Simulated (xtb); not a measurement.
# BSiP2H9O (SMILES P[SiH2]O[BH2-][PH3+]) at GFN2-xTB

What is the vertical ionisation energy of BSiP2H9O at GFN2-xTB? 

The results are computed with xtb 6.7.1.

18 further runs of the same task are left out: 18 set aside as unsound or not needed.

**1. Starting point**

BSiP2H9O has 14 atoms, charge 0, and is taken as a singlet. As SMILES, `P[SiH2]O[BH2-][PH3+]`. The coordinates come from a GFN2-xTB relaxation. This is one conformer, not always the lowest.

Bond lengths: P1–Si2 2.248 Å, Si2–O3 1.602 Å, O3–B4 1.450 Å, B4–P5 1.969 Å, P1–H6 1.385 Å, P1–H7 1.384 Å, Si2–H8 1.467 Å, Si2–H9 1.470 Å, B4–H10 1.186 Å, B4–H11 1.186 Å, P5–H12 1.376 Å, P5–H13 1.377 Å, P5–H14 1.398 Å. Some angles: P1–Si2–O3 111.5°, Si2–O3–B4 136.2°, O3–B4–P5 86.9°, P1–Si2–H8 115.0°, P1–Si2–H9 106.6°, O3–Si2–H8 100.5°, O3–Si2–H9 111.7°, Si2–P1–H6 95.7°, Si2–P1–H7 94.6°, O3–B4–H10 115.2°.

**2. Energy and gradient at GFN2-xTB**

Contents of coord:

```
$coord angs
    -1.9846100    -1.6903400     1.3789700  P
    -0.3223900    -1.5801900    -0.1309700  Si
     0.3253900    -0.1156900    -0.1856100  O
     0.8426400     0.8363000     0.7784200  B
     1.1546600     2.0468700    -0.7433400  P
    -2.8958600    -0.9598100     0.6336400  H
    -2.4795700    -2.8943400     0.9100600  H
    -0.7421400    -1.7380000    -1.5279600  H
     0.6651500    -2.5965800     0.2579600  H
     0.0340000     1.3038000     1.5100700  H
     1.8813100     0.5389400     1.2683700  H
     1.8766900     1.3640300    -1.6956100  H
    -0.0145400     2.1587700    -1.4613900  H
     1.6592700     3.3262400    -0.9926100  H
$end
```

Run with:

```bash
$ xtb --gfn 2 --chrg 0 --uhf 0 --grad -- coord | tee run.log
```

What it wrote:

```text
* xtb version 6.7.1
[...]
          :  # basis functions                  47          :
[...]
          :  # electrons                        32          :
[...]
          :  Hamiltonian                  GFN2-xTB          :
[...]
          :  net charge                          0          :
          :  unpaired electrons                  0          :
[...]
   *** convergence criteria satisfied after 14 iterations ***
[...]
         ::                     SUMMARY                     ::
         :::::::::::::::::::::::::::::::::::::::::::::::::::::
         :: total energy             -16.732110556997 Eh    ::
         :: gradient norm              0.000666173772 Eh/a0 ::
         :: HOMO-LUMO gap              4.209168419806 eV    ::
         ::.................................................::
         :: SCC energy               -16.854343838555 Eh    ::
         :: -> isotropic ES            0.068347105676 Eh    ::
         :: -> anisotropic ES          0.002525500760 Eh    ::
         :: -> anisotropic XC          0.001299157936 Eh    ::
         :: -> dispersion             -0.010604587293 Eh    ::
         :: repulsion energy           0.122233281558 Eh    ::
         :: add. restraining           0.000000000000 Eh    ::
         :: total charge               0.000000000000 e     ::
         :::::::::::::::::::::::::::::::::::::::::::::::::::::
[...]
        16        2.0000           -0.3648423              -9.9279 (HOMO)
        17                         -0.2101582              -5.7187 (LUMO)
[...]
     #   Z          covCN         q      C6AA      α(0)
     1  15 P        2.882    -0.257   172.330    23.589
     2  14 Si       3.563     0.516    98.351    19.086
     3   8 O        1.846    -0.432    21.432     6.252
     4   5 B        3.626     0.293    17.602     6.851
     5  15 P        4.173     0.029   158.926    22.646
     6   1 H        0.977     0.031     2.562     2.501
     7   1 H        0.977     0.015     2.795     2.613
     8   1 H        0.917    -0.075     4.749     3.408
     9   1 H        0.917    -0.078     4.853     3.445
    10   1 H        0.933    -0.112     5.986     3.826
    11   1 H        0.933    -0.113     6.055     3.847
    12   1 H        0.978     0.066     2.120     2.275
    13   1 H        0.978     0.067     2.115     2.272
    14   1 H        0.977     0.049     2.322     2.381
[...]
molecular dipole:
                 x           y           z       tot (Debye)
 q only:        0.656       0.800      -1.097
   full:        0.425       0.788      -1.390       4.203
molecular quadrupole (traceless):
[...]
          | TOTAL ENERGY              -16.732110556997 Eh   |
          | GRADIENT NORM               0.000666173772 Eh/α |
          | HOMO-LUMO GAP               4.209168419806 eV   |
           -------------------------------------------------
[...]
```

Standard error:

```text
normal termination of xtb
```

Run time: 0.034 s. Hardware: 1 thread of Intel Xeon 6975P-C (Granite Rapids), shared host.

**3. The doublet cation at the same level**

Contents of input.inp:

```
$chrg 1
$spin 1
$end
```

Contents of geom.xyz:

```xyz
14
BH9OP2Si
P     -1.984610    -1.690340     1.378970
Si    -0.322390    -1.580190    -0.130970
O      0.325390    -0.115690    -0.185610
B      0.842640     0.836300     0.778420
P      1.154660     2.046870    -0.743340
H     -2.895860    -0.959810     0.633640
H     -2.479570    -2.894340     0.910060
H     -0.742140    -1.738000    -1.527960
H      0.665150    -2.596580     0.257960
H      0.034000     1.303800     1.510070
H      1.881310     0.538940     1.268370
H      1.876690     1.364030    -1.695610
H     -0.014540     2.158770    -1.461390
H      1.659270     3.326240    -0.992610
```

Run with:

```bash
$ xtb geom.xyz --grad --input input.inp --gfn 2 --json | tee xtb.out
```

What it wrote:

```text
* xtb version 6.7.1
[...]
          :  # basis functions                  47          :
[...]
          :  # electrons                        31          :
[...]
          :  Hamiltonian                  GFN2-xTB          :
[...]
          :  net charge                          1          :
          :  unpaired electrons                  1          :
[...]
   *** convergence criteria satisfied after 17 iterations ***
[...]
         ::                     SUMMARY                     ::
         :::::::::::::::::::::::::::::::::::::::::::::::::::::
         :: total energy             -16.274309730292 Eh    ::
         :: gradient norm              0.050728875504 Eh/a0 ::
         :: HOMO-LUMO gap              4.772119555096 eV    ::
         ::.................................................::
         :: SCC energy               -16.396543011849 Eh    ::
         :: -> isotropic ES            0.127565360900 Eh    ::
         :: -> anisotropic ES         -0.001603572058 Eh    ::
         :: -> anisotropic XC          0.002117255969 Eh    ::
         :: -> dispersion             -0.009108619656 Eh    ::
         :: repulsion energy           0.122233281558 Eh    ::
         :: add. restraining           0.000000000000 Eh    ::
         :: total charge               1.000000000000 e     ::
         :::::::::::::::::::::::::::::::::::::::::::::::::::::
[...]
        16        1.0011           -0.5473272             -14.8935 (HOMO)
        17                         -0.3719551             -10.1214 (LUMO)
[...]
     #   Z          covCN         q      C6AA      α(0)
     1  15 P        2.882     0.126   154.860    22.361
     2  14 Si       3.563     0.523    98.170    19.068
     3   8 O        1.846    -0.363    20.112     6.056
     4   5 B        3.626     0.238    18.359     6.997
     5  15 P        4.173     0.132   154.482    22.327
     6   1 H        0.977     0.072     2.059     2.243
     7   1 H        0.977     0.067     2.115     2.272
     8   1 H        0.917    -0.002     3.101     2.754
     9   1 H        0.917     0.009     2.913     2.669
    10   1 H        0.933    -0.008     3.200     2.797
    11   1 H        0.933    -0.022     3.462     2.909
    12   1 H        0.978     0.075     2.029     2.226
    13   1 H        0.978     0.069     2.088     2.258
    14   1 H        0.977     0.085     1.922     2.166
[...]
molecular dipole:
                 x           y           z       tot (Debye)
 q only:       -0.587      -0.561       0.037
   full:       -0.987      -0.686      -0.223       3.108
molecular quadrupole (traceless):
[...]
          | TOTAL ENERGY              -16.274309730292 Eh   |
          | GRADIENT NORM               0.050728875504 Eh/α |
          | HOMO-LUMO GAP               4.772119555096 eV   |
           -------------------------------------------------
[...]
```

Standard error:

```text
normal termination of xtb
```

Run time: 0.034 s. Hardware: 1 thread of Intel Xeon 6975P-C (Granite Rapids), shared host.

**4. Results**

At GFN2-xTB:

| quantity | value |
| --- | --- |
| singlet BSiP2H9O: total energy | -16.73211 Eh |
| singlet BSiP2H9O: dipole moment | 4.20 D |
| singlet BSiP2H9O: HOMO energy | -9.93 eV |
| singlet BSiP2H9O: LUMO energy | -5.72 eV |
| singlet BSiP2H9O: HOMO–LUMO gap | 4.21 eV |
| singlet BSiP2H9O: dispersion energy | -27.84 kJ/mol |
| singlet BSiP2H9O: largest force on an atom | 0.021 eV/Å |
| singlet BSiP2H9O: mean polarisability (D4 model) | 105.0 bohr³ |
| doublet cation: total energy | -16.27431 Eh |
| doublet cation: HOMO energy (partly filled) | -14.89 eV |
| doublet cation: LUMO energy | -10.12 eV |
| doublet cation: dispersion energy | -23.91 kJ/mol |
| doublet cation: largest force on an atom | 1.625 eV/Å |
| doublet cation: mean polarisability (D4 model) | 99.1 bohr³ |
| vertical ionisation energy (to the doublet cation) | 12.457 eV |

Removing an electron at fixed nuclei costs 12.46 eV (287 kcal/mol). xTB total energies overstate such differences by several eV unless an empirical shift is taken off; none is applied here. Mulliken charges (singlet BSiP2H9O) run from -0.43 on O3 to +0.52 on Si2.
